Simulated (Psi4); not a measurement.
# C3H7I (1-iodopropane): TPSSh/def2-SVP (core potential)

What is the energy change on altering one bond length of C3H7I (1-iodopropane) at TPSSh/def2-SVP (core potential)? 

The results are computed with Psi4 1.11.

**1. Starting point**

The species is C3H7I (11 atoms), meant as a singlet with charge 0. SMILES: `CCCI`. The coordinates come from a PBE0-D4/def2-TZVP relaxation. This is one conformer, not always the lowest.

Bond lengths: C1–C2 1.517 Å, C2–C3 1.510 Å, C3–I4 2.153 Å, C1–H5 1.092 Å, C1–H6 1.092 Å, C1–H7 1.094 Å, C2–H8 1.094 Å, C2–H9 1.098 Å, C3–H10 1.089 Å, C3–H11 1.087 Å. Some angles: C1–C2–C3 114.5°, C2–C3–I4 113.1°, C1–C2–H8 110.4°, C1–C2–H9 109.5°, C3–C2–H8 109.5°, C3–C2–H9 106.4°, C2–C1–H5 110.9°, C2–C1–H6 111.1°, C2–C1–H7 111.1°, C2–C3–H10 112.4°.

**2. Energy and forces at TPSSh/def2-SVP (core potential)**

File job.inp:

```
memory 1600 MB

molecule {
  0 1
  C     -0.23659371     2.45569910    -0.25227844
  C      0.49813181    -0.18160268    -1.10057649
  C      0.25208947    -2.18357854     0.91878484
  I     -3.59652676    -2.83099871     2.06773833
  H      0.07029781     3.82631746    -1.76311447
  H     -2.22760916     2.53639040     0.28497070
  H      0.88250210     3.05077386     1.37987802
  H     -0.60112188    -0.73548141    -2.76107884
  H      2.48744650    -0.18878364    -1.69149385
  H      1.23644780    -1.67316351     2.65279753
  H      0.90498984    -4.02436076     0.27986844
  units bohr
  symmetry c1
}

set reference rks
set puream true
set e_convergence 1e-09
set d_convergence 1e-08
set scf_type pk
set dft_radial_points 99
set dft_spherical_points 590

E, wfn = gradient("tpssh/def2-SVP", return_wfn=True)
print_variables()
```

On the command line:

```bash
psi4 -n 1 job.inp job.out
```

job.out, cut to the lines that bear on the results:

```text
[...]
    !!!  WARNING: ECP capability is in beta. Please check occupations closely.  !!!
[...]
  Running in c1 symmetry.
[...]
  Nuclear repulsion =  189.033418177792129
[...]
  Multiplicity = 1
[...]
  Nalpha       = 25
  Nbeta        = 25
[...]
    Number of basis functions: 103
[...]
   @RKS iter   1:  -415.66705753626923   -2.72340e+00   8.20448e-03 ADIIS/DIIS
[...]
   @RKS iter  12:  -416.07495822429598   -2.72848e-12   2.61267e-09 DIIS
[...]
    Orbital Energies [Eh]
    ---------------------
    Doubly Occupied:
       1A    -10.173439     2A    -10.139860     3A    -10.122674
       4A     -6.744011     5A     -4.784122     6A     -4.769120
       7A     -4.768864     8A     -1.856997     9A     -1.852559
      10A     -1.852326    11A     -1.839728    12A     -1.839724
      13A     -0.784183    14A     -0.695744    15A     -0.633213
      16A     -0.565161    17A     -0.455597    18A     -0.446574
      19A     -0.407653    20A     -0.362772    21A     -0.349716
      22A     -0.340841    23A     -0.312273    24A     -0.240042
      25A     -0.237911
[...]
  @RKS Final Energy:  -416.07495822429598
   => Energetics <=
    Nuclear Repulsion Energy =            189.0334181777921287
    One-Electron Energy =               -1051.7113968848000241
    Two-Electron Energy =                 483.7313984872261017
    DFT Exchange-Correlation Energy =     -37.1283780045141896
    Empirical Dispersion Energy =           0.0000000000000000
    VV10 Nonlocal Energy =                  0.0000000000000000
    Total Energy =                       -416.0749582242959832
[...]
 Multipole Moments:
 ------------------------------------------------------------------------------------
     Multipole            Electronic (a.u.)      Nuclear  (a.u.)        Total (a.u.)
 ------------------------------------------------------------------------------------
 L = 1.  Multiply by 2.5417464519 to convert [e a0] to [Debye]
 Dipole X            :        -46.8643541           47.5640787            0.6997246
 Dipole Y            :        -36.8875644           37.1044949            0.2169305
 Dipole Z            :         27.4265887          -27.7135008           -0.2869121
 Magnitude           :                                                    0.7867604
[...]
  -Total Gradient:
     Atom            X                  Y                   Z
    ------   -----------------  -----------------  -----------------
       1       -0.000696781651    -0.000714459126     0.000708814692
       2       -0.000294947649    -0.001275424755    -0.000289295274
       3       -0.002099231925    -0.000481188919     0.001566918423
       4        0.009399916607     0.002564913896    -0.003478313486
       5       -0.000877789827    -0.004230538115     0.004554541568
       6        0.005995572125    -0.000318877978    -0.001569954233
       7       -0.003265448087    -0.001945176192    -0.004715147739
       8        0.002907192950     0.001651054160     0.005005733474
       9       -0.005407083341     0.000197179011     0.001607304201
      10       -0.003327521147    -0.001288161115    -0.005311609345
      11       -0.002337119992     0.005841197289     0.001920919611
[...]
```

It took 49 s on 1 thread of AMD EPYC 9R45 (Zen 5), shared host; peak memory 0.74 GiB.

**3. The distorted shape at the same level**

File c3h7i.py:

```python
import psi4

psi4.set_memory('1600 MB')
psi4.set_num_threads(1)
psi4.set_output_file('c3h7i.out', False)

molecule = psi4.geometry("""
C     -0.228854     1.591741    -0.032066
C      0.159946     0.196141    -0.480966
C      0.029746    -0.863259     0.587634
I     -2.006854    -1.205859     1.195634
H     -0.066454     2.317041    -0.831566
H     -1.282454     1.634441     0.252234
H      0.363346     1.906641     0.831634
H     -0.421754    -0.096959    -1.359666
H      1.212646     0.192341    -0.793666
H      0.550646    -0.593159     1.505234
H      0.478900    -2.129600     0.148100
symmetry c1
no_reorient
no_com
""")

options = {'basis': 'def2-SVP', 'puream': True, 'e_convergence': 1e-09, 'd_convergence': 1e-08, 'scf_type': 'pk', 'dft_radial_points': 99, 'dft_spherical_points': 590}
psi4.set_options(options)

e_tot, wfn = psi4.gradient("tpssh", return_wfn=True)
print('gradient / Eh bohr^-1')
print(e_tot.np.round(6))
print(f'energy = {wfn.energy():.10f} Eh')
```

On the command line:

```bash
python c3h7i.py
```

c3h7i.out, cut to the lines that bear on the results:

```text
[...]
  Running in c1 symmetry.
[...]
  Nuclear repulsion =  187.662966640516117
[...]
  Multiplicity = 1
[...]
  Nalpha       = 25
  Nbeta        = 25
[...]
    Number of basis functions: 103
[...]
   @RKS iter   1:  -415.61785794167395   -2.74873e+00   8.24834e-03 DIIS/ADIIS
[...]
   @RKS iter  12:  -416.03969104453853   -1.53477e-12   2.64813e-09 DIIS
[...]
    Orbital Energies [Eh]
    ---------------------
    Doubly Occupied:
       1A    -10.197724     2A    -10.142287     3A    -10.125513
       4A     -6.745612     5A     -4.785861     6A     -4.770636
       7A     -4.770407     8A     -1.858694     9A     -1.854194
      10A     -1.853975    11A     -1.841210    12A     -1.841206
      13A     -0.781802    14A     -0.691952    15A     -0.631152
      16A     -0.558744    17A     -0.452012    18A     -0.429335
      19A     -0.405480    20A     -0.364377    21A     -0.346148
      22A     -0.334666    23A     -0.311023    24A     -0.240992
      25A     -0.236415
[...]
  @RKS Final Energy:  -416.03969104453853
   => Energetics <=
    Nuclear Repulsion Energy =            187.6629666405161174
    One-Electron Energy =               -1048.9643565824303550
    Two-Electron Energy =                 482.3061422422092051
    DFT Exchange-Correlation Energy =     -37.0444433448334465
    Empirical Dispersion Energy =           0.0000000000000000
    VV10 Nonlocal Energy =                  0.0000000000000000
    Total Energy =                       -416.0396910445385288
[...]
  -Total Gradient:
     Atom            X                  Y                   Z
    ------   -----------------  -----------------  -----------------
       1        0.000171540348    -0.000494325260    -0.001661621266
       2       -0.002377268194     0.004290918298     0.003039255898
       3       -0.024027333772     0.074931931880     0.028932472587
       4        0.007575270596     0.002428213974    -0.002831684072
       5       -0.001153953566    -0.003705077023     0.004833843846
       6        0.005944553306    -0.000502940661    -0.001536764666
       7       -0.003232386371    -0.002156162110    -0.004702503394
       8        0.002819577258     0.001346656787     0.004797761566
       9       -0.004991195518     0.000030093447     0.001487442653
      10       -0.005547598408     0.003599546110    -0.004586648327
      11        0.024815071421    -0.079767120470    -0.027771173662
[...]
```

The script printed:

```text
gradient / Eh bohr^-1
[[ 1.7200e-04 -4.9400e-04 -1.6620e-03]
 [-2.3770e-03  4.2910e-03  3.0390e-03]
 [-2.4027e-02  7.4932e-02  2.8932e-02]
 [ 7.5750e-03  2.4280e-03 -2.8320e-03]
 [-1.1540e-03 -3.7050e-03  4.8340e-03]
 [ 5.9450e-03 -5.0300e-04 -1.5370e-03]
 [-3.2320e-03 -2.1560e-03 -4.7030e-03]
 [ 2.8200e-03  1.3470e-03  4.7980e-03]
 [-4.9910e-03  3.0000e-05  1.4870e-03]
 [-5.5480e-03  3.6000e-03 -4.5870e-03]
 [ 2.4815e-02 -7.9767e-02 -2.7771e-02]]
energy = -416.0396910445 Eh
```

It took 48 s on 1 thread of AMD EPYC 9R45 (Zen 5), shared host; peak memory 0.75 GiB.

**4. Summary of results**

Level: TPSSh/def2-SVP (core potential).

```
                                                          quantity          value
                                         first shape: total energy  -416.07496 Eh
                                        first shape: dipole moment         2.00 D
                                          first shape: HOMO energy       -6.47 eV
                                          first shape: LUMO energy       -0.92 eV
                                        first shape: HOMO–LUMO gap        5.56 eV
                             first shape: largest force on an atom     0.532 eV/Å
                                     distorted shape: total energy  -416.03969 Eh
                                    distorted shape: dipole moment         1.91 D
                                      distorted shape: HOMO energy       -6.43 eV
                                      distorted shape: LUMO energy       -1.03 eV
                                    distorted shape: HOMO–LUMO gap        5.41 eV
                         distorted shape: largest force on an atom     4.527 eV/Å
energy change with the C3–H11 bond stretched from 1.087 to 1.414 Å       0.960 eV
```

With the C3–H11 bond stretched from 1.087 to 1.414 Å the energy rises by 0.96 eV (92.6 kJ/mol). The first shape isn't relaxed at this level, so the change isn't measured from a minimum. The largest force (first shape) is 0.53 eV/Å: the shape isn't a stationary point for this species at this level.
